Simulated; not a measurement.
# Sn4Ir: from a guess to a relaxed structure, part 2 of 3

Where does this trial cell of Sn4Ir go when cell and atoms are let free?

DFT PBE, scalar-relativistic, plane waves, PAW. Earlier steps stand in the parts before.

### 3 Rough relaxation on the coarse mesh

Input file input.yaml:

```yaml
crystal:
  lattice:
    - [3.41045813, 1.96902892, 3.67478546]
    - [-3.41045813, 1.96902892, 3.67478546]
    - [0.0, -3.93805784, 3.67478546]
  atoms:
    - { symbol: Sn, position: [0.0, 0.0, 0.5] }
    - { symbol: Sn, position: [0.5, 0.0, 0.0] }
    - { symbol: Sn, position: [0.0, 0.5, 0.0] }
    - { symbol: Sn, position: [0.0, 0.0, 0.0] }
    - { symbol: Ir, position: [0.5, 0.5, 0.5] }
basis:
  ecutwfc: 420
kpoints:
  mp_grid: { grid: [3, 3, 3] }
hamiltonian:
  xc: pbe
scf:
  occupations: { method: gaussian, width: 0.1 }
  lower_state_search: "off"
output:
  forces: true
  stress: true
  eigenvalues: true
relax:
  adjacent_minimum: "off"
  f_tol: 0.04
  max_steps: 70
  cell: { stress_tol: 0.4 }
```

Started as:

```bash
$ dft run input.yaml --threads 1 --pin off --max-ram 2560MiB --backend cpu --events-out ev --progress --plain --runs-dir out
```

Standard output:

```text
Warning: RAYON_NUM_THREADS=1 ignored (pool sized by the plan → 1); use --threads N
Engine: dft, x86_64-unknown-linux-gnu
Pseudopotentials: kind: paw
Pseudopotential: Sn, paw, valence charge 14, recommended cutoff 420 eV (normal), Sn.paw
Pseudopotential: Ir, paw, valence charge 17, recommended cutoff 420 eV (normal), Ir.paw
Functional definition: PBE
  parameter kappa = 0.804
  parameter beta = 0.06672455060314922
  exchange = pbe_x(kappa = kappa, mu = beta*pi^2/3)
  correlation = pbe_c(beta = beta)
Crystal: 5 atoms, lattice volume = 148.064 Å³
Basis set: ecut = 420 eV, 2881 PW (Γ), exchange–correlation on 80×80×80 points (8 copies of the dense FFT grid, shifted against one another)
Bands: 44, of which v1, the nominal top of the filled ones, is band 37 counted from 1 (36 counted from 0)
Symmetry: 12 space group operations
Space group: R-3m (ITA 166), of the structure as read, at distance tolerance 5.3e-5 Å
k-points: 6 of 27
Non-local potential: Sn, projectors of the file, l = 0: 2, l = 1: 2, l = 2: 2, l = 3: 2
Non-local potential: Ir, projectors of the file, l = 0: 3, l = 1: 2, l = 2: 2, l = 3: 1
PAW form: soft (Blöchl's): semilocal exchange-correlation on the pseudo side does not see the compensation charge
PAW one-centre angular grid: Sn, 590 points (default); XC on 64 Gauss nodes
PAW one-centre angular grid: Ir, 590 points (default); XC on 64 Gauss nodes
Initial density: superposition of atomic densities (neutral atoms: chi_scale 0, normalization atom), corrected by the library's trained network
Initial wavefunctions: pseudopotential atomic-orbital guess
Functional: x = pbe(κ = 0.804, μ = 0.2195149727645171), c = pbe(β = 0.06672455060314922)
SCF iter   1: F=—  HF=-36024.852486 eV  |F-HF|=—  |Δ(HF+E_count)|=         —  Δρ=6.18e-3  dr2=1.10e-1  ethr=1.77e-3  ⟨swp⟩=7.5  Hψ=1100  notcnv=0
preconditioner: auto → Kerker (q_TF=auto, 2.425 Å⁻¹)  [metal: Δε(μ)=0.038 eV  Ē_g=16.988 eV  σ=0.100 eV  W_gap=0.21  n_scr=32 (ndim 8)  ℏωp=24.6 eV  f_vac=0.003  D(μ)=8.30/eV (n_scr^D=86)]
SCF iter   2: F=—  HF=-36024.842450 eV  |F-HF|=—  |Δ(HF+E_count)|=   1.00e-2  Δρ=3.12e-3  dr2=3.60e-2  ethr=1.50e-4  ⟨swp⟩=1.0  Hψ=312  notcnv=0
SCF iter   3: F=—  HF=-36024.837481 eV  |F-HF|=—  |Δ(HF+E_count)|=   4.97e-3  Δρ=4.81e-4  dr2=8.08e-4  ethr=4.93e-5  ⟨swp⟩=1.8  Hψ=281  notcnv=0
SCF iter   4: F=—  HF=-36024.837500 eV  |F-HF|=—  |Δ(HF+E_count)|=   1.90e-5  Δρ=1.74e-4  dr2=7.20e-5  ethr=1.11e-6  ⟨swp⟩=2.0  Hψ=335  notcnv=0
SCF iter   5: F=—  HF=-36024.837498 eV  |F-HF|=—  |Δ(HF+E_count)|=   2.45e-6  Δρ=6.33e-5  dr2=1.02e-5  ethr=9.86e-8  ⟨swp⟩=2.7  Hψ=422  notcnv=0
SCF iter   6: F=—  HF=-36024.837498 eV  |F-HF|=—  |Δ(HF+E_count)|=   1.43e-7  Δρ=2.28e-5  dr2=1.42e-6  ethr=1.40e-8  ⟨swp⟩=2.2  Hψ=409  notcnv=0
SCF iter   7: F=—  HF=-36024.837498 eV  |F-HF|=—  |Δ(HF+E_count)|=   1.07e-8  Δρ=6.96e-6  dr2=1.41e-7  ethr=1.94e-9  ⟨swp⟩=2.0  Hψ=328  notcnv=0
SCF iter   8: F=-36024.837498 eV  HF=-36024.837498 eV  |F-HF|=2.34e-9  |Δ(HF+E_count)|=   1.03e-8  Δρ=1.85e-6  dr2=7.88e-9  ethr=1.37e-10  ⟨swp⟩=9.8  Hψ=1130  notcnv=0
SCF 1 converged in 8 iterations: F = -36024.837498 eV  dr2 = 7.88e-9
relax step   1: F+E_penalty+E_count = -36024.83749778 eV  Δ(F+E_penalty+E_count) = +0.000e0 eV  max|allowed force component| = 1.586e-28 eV/Å  Δτ_max = 0.0000 Å  P = +4.003 GPa  Ω = 148.064 Å³  (8 SCF iters, dr2 threshold 1.00e-7 eV, accepted)
Crystal: 5 atoms, lattice volume = 154.052 Å³
Basis set: ecut = 420 eV, 3031 PW (Γ), exchange–correlation on 80×80×80 points (8 copies of the dense FFT grid, shifted against one another)
Initial density: handed on by an earlier stage of this run
Initial wavefunctions: those handed on with the density
iter 1 solved again at ethr=1.31e-5 eV; its pass at ethr=3.10e-3 eV (dr2=9.57e-3 eV) is discarded
SCF iter   1: F=—  HF=-36025.339766 eV  |F-HF|=—  |Δ(HF+E_count)|=         —  Δρ=3.01e-3  dr2=9.95e-3  ethr=1.31e-5  ⟨swp⟩=2.3  Hψ=1535  notcnv=0
preconditioner: auto → LDOS  [insulator: Δε(μ)=0.172 eV  Ē_g=16.913 eV  σ=0.100 eV  W_gap=0.74  n_scr=32 (ndim 8)  ℏωp=24.1 eV  f_vac=0.010  D(μ)=5.21/eV (n_scr^D=50)  ε∞_Penn≈3.0  β→1.0]
SCF iter   2: F=—  HF=-36025.339812 eV  |F-HF|=—  |Δ(HF+E_count)|=   4.57e-5  Δρ=1.81e-3  dr2=1.32e-2  ethr=1.31e-5  ⟨swp⟩=2.0  Hψ=334  notcnv=0
SCF iter   3: F=—  HF=-36025.339141 eV  |F-HF|=—  |Δ(HF+E_count)|=   6.71e-4  Δρ=8.14e-4  dr2=9.67e-4  ethr=1.31e-5  ⟨swp⟩=2.0  Hψ=288  notcnv=0
SCF iter   4: F=—  HF=-36025.339020 eV  |F-HF|=—  |Δ(HF+E_count)|=   1.21e-4  Δρ=3.54e-4  dr2=3.94e-4  ethr=1.32e-6  ⟨swp⟩=2.2  Hψ=483  notcnv=0
SCF iter   5: F=—  HF=-36025.338986 eV  |F-HF|=—  |Δ(HF+E_count)|=   3.37e-5  Δρ=1.56e-4  dr2=9.07e-5  ethr=5.40e-7  ⟨swp⟩=1.0  Hψ=264  notcnv=0
SCF iter   6: F=—  HF=-36025.338978 eV  |F-HF|=—  |Δ(HF+E_count)|=   8.50e-6  Δρ=3.36e-5  dr2=3.17e-6  ethr=1.24e-7  ⟨swp⟩=1.0  Hψ=264  notcnv=0
SCF iter   7: F=-36025.338978 eV  HF=-36025.338978 eV  |F-HF|=2.13e-8  |Δ(HF+E_count)|=   3.92e-8  Δρ=6.30e-6  dr2=6.58e-8  ethr=6.85e-10  ⟨swp⟩=5.8  Hψ=1246  notcnv=0
SCF 2 converged in 7 iterations: F = -36025.338978 eV  dr2 = 6.58e-8
relax step   2: F+E_penalty+E_count = -36025.33897775 eV  Δ(F+E_penalty+E_count) = -5.015e-1 eV  max|allowed force component| = 3.029e-29 eV/Å  Δτ_max = 0.0000 Å  P = +1.481 GPa  Ω = 154.052 Å³  energy of the carried Pulay correction = -1.689e-3 eV  (7 SCF iters, dr2 threshold 5.00e-7 eV, accepted)
Crystal: 5 atoms, lattice volume = 155.550 Å³
Basis set: ecut = 420 eV, 3025 PW (Γ), exchange–correlation on 80×80×80 points (8 copies of the dense FFT grid, shifted against one another)
iter 1 solved again at ethr=1.07e-5 eV; its pass at ethr=3.10e-3 eV (dr2=7.84e-3 eV) is discarded
SCF iter   1: F=—  HF=-36025.850108 eV  |F-HF|=—  |Δ(HF+E_count)|=         —  Δρ=3.12e-3  dr2=8.91e-3  ethr=1.07e-5  ⟨swp⟩=2.7  Hψ=1519  notcnv=0
preconditioner: auto → LDOS  [insulator: Δε(μ)=0.197 eV  Ē_g=16.920 eV  σ=0.100 eV  W_gap=0.76  n_scr=32 (ndim 8)  ℏωp=24.0 eV  f_vac=0.019  D(μ)=5.00/eV (n_scr^D=38)  ε∞_Penn≈3.0  β→1.0]
SCF iter   2: F=—  HF=-36025.849377 eV  |F-HF|=—  |Δ(HF+E_count)|=   7.31e-4  Δρ=9.54e-4  dr2=1.47e-3  ethr=1.07e-5  ⟨swp⟩=2.0  Hψ=333  notcnv=0
SCF iter   3: F=—  HF=-36025.849436 eV  |F-HF|=—  |Δ(HF+E_count)|=   5.91e-5  Δρ=8.70e-4  dr2=1.47e-3  ethr=2.01e-6  ⟨swp⟩=2.0  Hψ=486  notcnv=0
SCF iter   4: F=—  HF=-36025.849259 eV  |F-HF|=—  |Δ(HF+E_count)|=   1.77e-4  Δρ=1.84e-4  dr2=6.58e-5  ethr=2.01e-6  ⟨swp⟩=1.3  Hψ=268  notcnv=0
SCF iter   5: F=—  HF=-36025.849263 eV  |F-HF|=—  |Δ(HF+E_count)|=   4.07e-6  Δρ=6.48e-5  dr2=9.25e-6  ethr=9.02e-8  ⟨swp⟩=2.7  Hψ=400  notcnv=0
SCF iter   6: F=—  HF=-36025.849262 eV  |F-HF|=—  |Δ(HF+E_count)|=   1.32e-6  Δρ=1.51e-5  dr2=8.12e-7  ethr=1.27e-8  ⟨swp⟩=2.2  Hψ=443  notcnv=0
SCF iter   7: F=-36025.849261 eV  HF=-36025.849262 eV  |F-HF|=4.83e-8  |Δ(HF+E_count)|=   2.09e-8  Δρ=4.84e-6  dr2=6.24e-8  ethr=6.85e-10  ⟨swp⟩=7.2  Hψ=1025  notcnv=0
SCF 3 converged in 7 iterations: F = -36025.849261 eV  dr2 = 6.24e-8
relax step   3: F+E_penalty+E_count = -36025.84926149 eV  Δ(F+E_penalty+E_count) = -5.103e-1 eV  max|allowed force component| = 1.657e-28 eV/Å  Δτ_max = 0.0000 Å  P = +0.505 GPa  Ω = 155.550 Å³  energy of the carried Pulay correction = -2.214e-3 eV  (7 SCF iters, dr2 threshold 5.00e-7 eV, accepted)
[... from here on, the SCF cycles and remarks between the steps are left out ...]
relax step   4: F+E_penalty+E_count = -36026.41130177 eV  Δ(F+E_penalty+E_count) = -5.620e-1 eV  max|allowed force component| = 5.318e-28 eV/Å  Δτ_max = 0.0000 Å  P = +0.369 GPa  Ω = 153.877 Å³  energy of the carried Pulay correction = -1.946e-3 eV  (7 SCF iters, dr2 threshold 5.00e-7 eV, accepted)
relax step   5: F+E_penalty+E_count = -36026.96078625 eV  Δ(F+E_penalty+E_count) = -5.495e-1 eV  max|allowed force component| = 1.615e-28 eV/Å  Δτ_max = 0.0000 Å  P = +0.363 GPa  Ω = 151.242 Å³  energy of the carried Pulay correction = -1.426e-3 eV  (8 SCF iters, dr2 threshold 5.00e-7 eV, accepted)
relax step   6: F+E_penalty+E_count = -36027.39410058 eV  Δ(F+E_penalty+E_count) = -4.333e-1 eV  max|allowed force component| = 2.120e-28 eV/Å  Δτ_max = 0.0000 Å  P = +1.017 GPa  Ω = 147.832 Å³  energy of the carried Pulay correction = -6.917e-4 eV  (7 SCF iters, dr2 threshold 5.00e-7 eV, accepted)
relax step   7: F+E_penalty+E_count = -36027.55974089 eV  Δ(F+E_penalty+E_count) = -1.656e-1 eV  max|allowed force component| = 1.178e-29 eV/Å  Δτ_max = 0.0000 Å  P = +0.522 GPa  Ω = 147.080 Å³  energy of the carried Pulay correction = -6.491e-4 eV  (6 SCF iters, dr2 threshold 5.00e-7 eV, accepted)
relax step   8: F+E_penalty+E_count = -36027.56286779 eV  Δ(F+E_penalty+E_count) = -3.127e-3 eV  max|allowed force component| = 8.709e-29 eV/Å  Δτ_max = 0.0000 Å  P = +0.153 GPa  Ω = 147.596 Å³  energy of the carried Pulay correction = -8.096e-4 eV  (5 SCF iters, dr2 threshold 5.00e-7 eV, accepted)
relax step   9: F+E_penalty+E_count = -36027.82998902 eV  Δ(F+E_penalty+E_count) = -2.671e-1 eV  max|allowed force component| = 5.101e-29 eV/Å  Δτ_max = 0.0000 Å  P = +2.383 GPa  Ω = 147.596 Å³  stress off target by 6.56e0 GPa  SCF on the basis re-selected at this cell (its energy is not comparable with the rows above)  (8 SCF iters)
relax step  10: F+E_penalty+E_count = -36027.99307735 eV  Δ(F+E_penalty+E_count) = -1.631e-1 eV  max|allowed force component| = 7.068e-29 eV/Å  Δτ_max = 0.0000 Å  P = +1.193 GPa  Ω = 151.954 Å³  energy of the carried Pulay correction = -1.018e-3 eV  (7 SCF iters, dr2 threshold 5.00e-7 eV, accepted)
relax step  11: F+E_penalty+E_count = -36028.08787786 eV  Δ(F+E_penalty+E_count) = -9.480e-2 eV  max|allowed force component| = 3.508e-29 eV/Å  Δτ_max = 0.0000 Å  P = +1.046 GPa  Ω = 154.386 Å³  energy of the carried Pulay correction = -1.502e-3 eV  (7 SCF iters, dr2 threshold 5.00e-7 eV, accepted)
relax step  12: F+E_penalty+E_count = -36028.11847170 eV  Δ(F+E_penalty+E_count) = -3.059e-2 eV  max|allowed force component| = 1.329e-28 eV/Å  Δτ_max = 0.0000 Å  P = -0.067 GPa  Ω = 160.235 Å³  energy of the carried Pulay correction = -2.818e-3 eV  (8 SCF iters, dr2 threshold 5.00e-7 eV, accepted)
Basis set: ecut = 420 eV, 3155 PW (Γ), exchange–correlation on 90×90×90 points (8 copies of the dense FFT grid, shifted against one another)
iter 1 solved again at ethr=2.20e-7 eV; its pass at ethr=3.10e-3 eV (dr2=1.61e-4 eV) is discarded
SCF iter   1: F=—  HF=-36028.121332 eV  |F-HF|=—  |Δ(HF+E_count)|=         —  Δρ=2.93e-4  dr2=1.25e-5  ethr=2.20e-7  ⟨swp⟩=4.3  Hψ=1784  notcnv=0
preconditioner: auto → LDOS  [metal: Δε(μ)=0.011 eV  Ē_g=17.123 eV  σ=0.100 eV  W_gap=0.06  n_scr=34 (ndim 8)  ℏωp=23.7 eV  f_vac=0.140  D(μ)=8.48/eV (n_scr^D=70)  β→1.0]
SCF iter   2: F=—  HF=-36028.124065 eV  |F-HF|=—  |Δ(HF+E_count)|=   2.73e-3  Δρ=3.80e-5  dr2=1.84e-6  ethr=1.71e-8  ⟨swp⟩=2.0  Hψ=490  notcnv=0
SCF iter   3: F=—  HF=-36028.124128 eV  |F-HF|=—  |Δ(HF+E_count)|=   6.28e-5  Δρ=1.22e-5  dr2=1.92e-7  ethr=2.52e-9  ⟨swp⟩=2.0  Hψ=488  notcnv=0
SCF iter   4: F=—  HF=-36028.124128 eV  |F-HF|=—  |Δ(HF+E_count)|=   3.87e-7  Δρ=3.24e-6  dr2=1.91e-8  ethr=2.63e-10  ⟨swp⟩=2.3  Hψ=476  notcnv=0
SCF iter   5: F=—  HF=-36028.124128 eV  |F-HF|=—  |Δ(HF+E_count)|=   1.90e-8  Δρ=1.96e-6  dr2=1.59e-8  ethr=4.38e-12  ⟨swp⟩=6.3  Hψ=1051  notcnv=0
SCF iter   6: F=-36028.124128 eV  HF=-36028.124128 eV  |F-HF|=8.95e-10  |Δ(HF+E_count)|=   2.07e-9  Δρ=7.11e-7  dr2=1.63e-9  ethr=4.38e-12  ⟨swp⟩=3.5  Hψ=882  notcnv=0
SCF 13 converged in 6 iterations: F = -36028.124128 eV  dr2 = 1.63e-9
relax step  13: F+E_penalty+E_count = -36028.12412841 eV  Δ(F+E_penalty+E_count) = -5.657e-3 eV  max|allowed force component| = 9.677e-29 eV/Å  Δτ_max = 0.0000 Å  P = -0.028 GPa  Ω = 160.235 Å³  stress off target by 8.36e-2 GPa  SCF on the basis re-selected at this cell (its energy is not comparable with the rows above)  (6 SCF iters)
basis re-selected at this cell: Δ(F+E_penalty+E_count) = -5.657e-3 eV, ΔP = +0.039 GPa vs the last step (what re-selecting the basis moved, of the pressure what is left beyond the Pulay correction that the steps carried, after the strain that the cell walked since its last selection, with what the two solves' SCF thresholds leave and, on support functions, any second-order correction that the steps lacked; it is no measure of the basis error at this ecutwfc). The dense FFT grid was sized anew with the basis: this SCF ran on 45×45×45 points, the steps before it on 40×40×40, so part of this shift can come from that change (see relax.cell in the input reference). This SCF's stress stands 8.36e-2 GPa from its target on what of the cell is left free (relax.cell.stress_tol is 4.00e-1 GPa) and its largest allowed force component is 9.68e-29 eV/Å (relax.f_tol is 4.00e-2 eV/Å): within both
SCF converged after 6 iterations
Free energy (F): -36028.124128 eV
Harris-Foulkes:  -36028.124128 eV  (|F-HF|=8.95e-10)
Internal energy: -36028.081733 eV  (E = F + TS)
E sigma→0 (E₀):  -36028.102931 eV
Entropy (-TS):   -0.042395 eV (-8.479 meV/atom)
Fermi energy:    8.341931 eV
--- Per-component energies (eV) ---
  E_band       = -812.095603
  E_kinetic    = 1367.822374
  E_local      = -7305.030455  (includes V_loc(G=0)·N_el)
  E_nonlocal   = -53.558736
  E_hartree    = 3756.009974
  E_xc         = -1794.456556
  E_vxc        = -678.976473  (∫ρ·V_xc dr)
  E_paw        = -25769.698024  (= ΣΔE_a)
  E_vpaw       = -1654.372712  (= ΣTr[D̂ρ^β])
  E_aug_tail   = 0.000065  (compensation charges beyond the density's cutoff)
  E_ewald      = -6229.170376
  E_smearing   = -0.042395  (= −TS)
  E_closure    = 0.000000  (closes the sum)
  Σ components = -36028.124128   (vs F -36028.124128, Δ=0.00e0)
--- Forces (eV/Å), atoms counted from 1 ---
  atom   1  Sn     0.00000000     0.00000000    -0.00000000
  atom   2  Sn    -0.00000000     0.00000000    -0.00000000
  atom   3  Sn     0.00000000     0.00000000     0.00000000
  atom   4  Sn     0.00000000     0.00000000    -0.00000000
  atom   5  Ir     0.00000000    -0.00000000    -0.00000000
  max |Σ_I F_I| component: 3.58e-28 eV/Å
--- Stress (GPa, compression-positive) ---
       -0.083552       0.000000      -0.000000
        0.000000      -0.083552       0.000000
       -0.000000      -0.000000       0.083355
  P = ⅓ Tr σ = -0.0279 GPa (-0.279 kbar)
--- Band table (eV; the first three rows and the last of 6) ---
  k-point 0: bands = ["-82.6298", "-39.7217", "-39.7217", "-39.1819", "-13.5993", "-13.4986", "-13.4986", "-13.4458", "-13.3031", "-13.3031", "-13.2949", "-13.2037", "-13.2037", "-13.1568", "-13.1568", "-13.1313", "-13.1043", "-13.1043", "-13.0448", "-13.0448", "-12.9706", "-12.9557", "-12.9432", "-12.9432", "-2.4952", "2.7962", "2.8444", "2.8444", "3.1278", "5.4078", "5.5239", "5.5239", "7.1466", "7.1466", "7.6075", "7.7037", "7.7037", "7.8717", "7.8717", "8.2172", "12.0893", "13.0568", "13.9624", "13.9624"]
  k-point 1: bands = ["-82.6298", "-39.7220", "-39.7218", "-39.1819", "-13.5316", "-13.4434", "-13.4028", "-13.3793", "-13.2862", "-13.2807", "-13.2649", "-13.2138", "-13.2067", "-13.2022", "-13.1937", "-13.1684", "-13.1437", "-13.1342", "-13.0496", "-13.0482", "-13.0454", "-12.9998", "-12.9683", "-12.9440", "-1.8921", "0.3209", "2.6456", "2.7450", "3.7583", "5.2897", "5.5276", "6.5273", "6.5973", "7.2611", "7.6486", "8.0168", "8.2372", "8.6218", "8.9722", "11.0005", "11.3384", "11.6790", "12.1227", "12.6206"]
  k-point 2: bands = ["-82.6298", "-39.7220", "-39.7218", "-39.1819", "-13.5297", "-13.4424", "-13.3842", "-13.3777", "-13.3042", "-13.2604", "-13.2520", "-13.2162", "-13.2114", "-13.1892", "-13.1828", "-13.1722", "-13.1422", "-13.1347", "-13.0553", "-13.0525", "-13.0340", "-13.0042", "-12.9974", "-12.9663", "-1.7691", "0.2205", "2.0951", "2.5291", "4.0859", "5.5758", "5.7589", "6.5958", "6.8212", "7.0250", "7.6233", "8.3337", "8.5700", "8.8370", "8.9243", "11.0918", "11.5587", "11.5723", "12.0771", "12.7225"]
  k-point 5: bands = ["-82.6298", "-39.7220", "-39.7218", "-39.1819", "-13.5290", "-13.4412", "-13.3780", "-13.3717", "-13.2773", "-13.2656", "-13.2418", "-13.2158", "-13.2008", "-13.1865", "-13.1861", "-13.1692", "-13.1425", "-13.1349", "-13.0568", "-13.0537", "-13.0474", "-13.0178", "-13.0005", "-12.9945", "-1.5345", "-0.2155", "1.9611", "2.5627", "3.9749", "5.5973", "6.5081", "6.7493", "6.8614", "7.2584", "7.8269", "8.0867", "8.3910", "8.5125", "9.1903", "11.3103", "11.5940", "11.6519", "12.0536", "12.4014"]
--- Relaxed structure (11 steps of the walk, 11 accepted, 2 SCFs on fresh bases) ---
  F+E_penalty+E_count = -36028.12412841 eV   max|allowed force component| = 9.677e-29 eV/Å   (the final SCF, on the basis selected at the relaxed cell)
  cell:  # Å, volume = 160.2352 Å³
    - [2.953920702071092, 1.7054469125055531, 5.301143490486477]
    - [-2.953920702071092, 1.7054469125055531, 5.301143490486477]
    - [4.490524298330567e-33, -3.4108938250111067, 5.301143490486477]
  atoms:
    - { symbol: Sn, position: [0.0, 0.0, 0.49999999999999994] }
    - { symbol: Sn, position: [0.5, -2.7755575615628914e-17, 0.0] }
    - { symbol: Sn, position: [-2.7755575615628914e-17, 0.5, 0.0] }
    - { symbol: Sn, position: [-4.1966104635992904e-35, -2.99843365794769e-35, -3.513465598758526e-35] }
    - { symbol: Ir, position: [0.49999999999999994, 0.49999999999999994, 0.5] }
```

Wall time 2.5 min (1 thread of Intel Xeon at 2.50GHz (Skylake/Cascade Lake), shared host); peak memory 0.47 GiB.

Relaxation path:

```csv
step,energy from step 1 (eV/cell),largest force component (eV/Å),pressure (GPa),volume (Å³)
1,0.0000,0.0000,4.00,148.06
2,-0.5015,0.0000,1.48,154.05
3,-1.0118,0.0000,0.50,155.55
4,-1.5738,0.0000,0.37,153.88
5,-2.1233,0.0000,0.36,151.24
6,-2.5566,0.0000,1.02,147.83
7,-2.7222,0.0000,0.52,147.08
8,-2.7254,0.0000,0.15,147.60
9,-2.9925,0.0000,2.38,147.60
10,-3.1556,0.0000,1.19,151.95
11,-3.2504,0.0000,1.05,154.39
12,-3.2810,0.0000,-0.07,160.24
13,-3.2866,0.0000,-0.03,160.24
```

Step 1 is the start. Steps 9, 13 each repeat the geometry before them on a plane-wave basis chosen anew, so the energy can jump there without any move.

Lengths and angles in the start's conventional setting:

|  | before | after | change |
| --- | --- | --- | --- |
| a (Å) | 6.821 | 5.908 | -13.4 % |
| b (Å) | 6.821 | 5.908 | -13.4 % |
| c (Å) | 11.024 | 15.903 | +44.3 % |
| volume (Å³/atom) | 29.61 | 32.05 | +8.2 % |
| shortest distance (Å) | 2.693 | 2.954 | +9.7 % |
| space group (0.01 Å) | R-3m | R-3m | same |

Forces and stress were held to the start's 12 operations: a distortion of lower symmetry was not tested.

### 4 Coarse relaxation, continued

The end of the coarse run is made exact in the group found at a tolerance of 0.06 Å and reduced to its primitive cell.

Edit input.yaml of step 3 so:

```diff
@@ -2,5 +2,5 @@
   lattice:
-    - [3.41045813, 1.96902892, 3.67478546]
-    - [-3.41045813, 1.96902892, 3.67478546]
-    - [0.0, -3.93805784, 3.67478546]
+    - [2.9539207021, 1.7054469125, 5.3011434905]
+    - [-2.9539207021, 1.7054469125, 5.3011434905]
+    - [0.0, -3.410893825, 5.3011434905]
   atoms:
@@ -14,3 +14,3 @@
 kpoints:
-  mp_grid: { grid: [3, 3, 3] }
+  mp_grid: { grid: [6, 6, 6] }
 hamiltonian:
```

Started as:

```bash
$ dft run input.yaml --threads 1 --pin off --max-ram 2560MiB --backend cpu --events-out ev --progress --plain --runs-dir out
```

Standard output (excerpt; [...] marks lines left out):

```text
[...]
relax step   3: F+E_penalty+E_count = -36028.56714428 eV  Δ(F+E_penalty+E_count) = +4.846e-4 eV  max|allowed force component| = 5.007e-29 eV/Å  Δτ_max = 0.0000 Å  P = +0.089 GPa  Ω = 157.934 Å³  stress off target by 2.05e-1 GPa  SCF on the basis re-selected at this cell (its energy is not [...]
SCF converged after 3 iterations
Free energy (F): -36028.567144 eV
[...]
E sigma→0 (E₀):  -36028.551376 eV
[...]
    - [2.9478184227161406, 1.7019237598773018, 5.24665193063118]
    - [-2.9478184227161406, 1.7019237598773018, 5.24665193063118]
    - [-4.843739311520263e-18, -3.4038475197546028, 5.24665193063118]
  atoms:
    - { symbol: Sn, position: [0.0, 0.0, 0.5] }
    - { symbol: Sn, position: [0.5, 2.7755575615628914e-17, 0.0] }
    - { symbol: Sn, position: [2.7755575615628914e-17, 0.5, 0.0] }
    - { symbol: Sn, position: [3.7937021348230737e-35, 3.5763717753192215e-35, -2.5260122522789055e-35] }
    - { symbol: Ir, position: [0.5, 0.5, 0.5] }
```

It took 2.2 min on 1 thread of Intel Xeon at 2.50GHz (Skylake/Cascade Lake), shared host; peak memory 0.56 GiB.

(Part 2 of 3 ends here.)
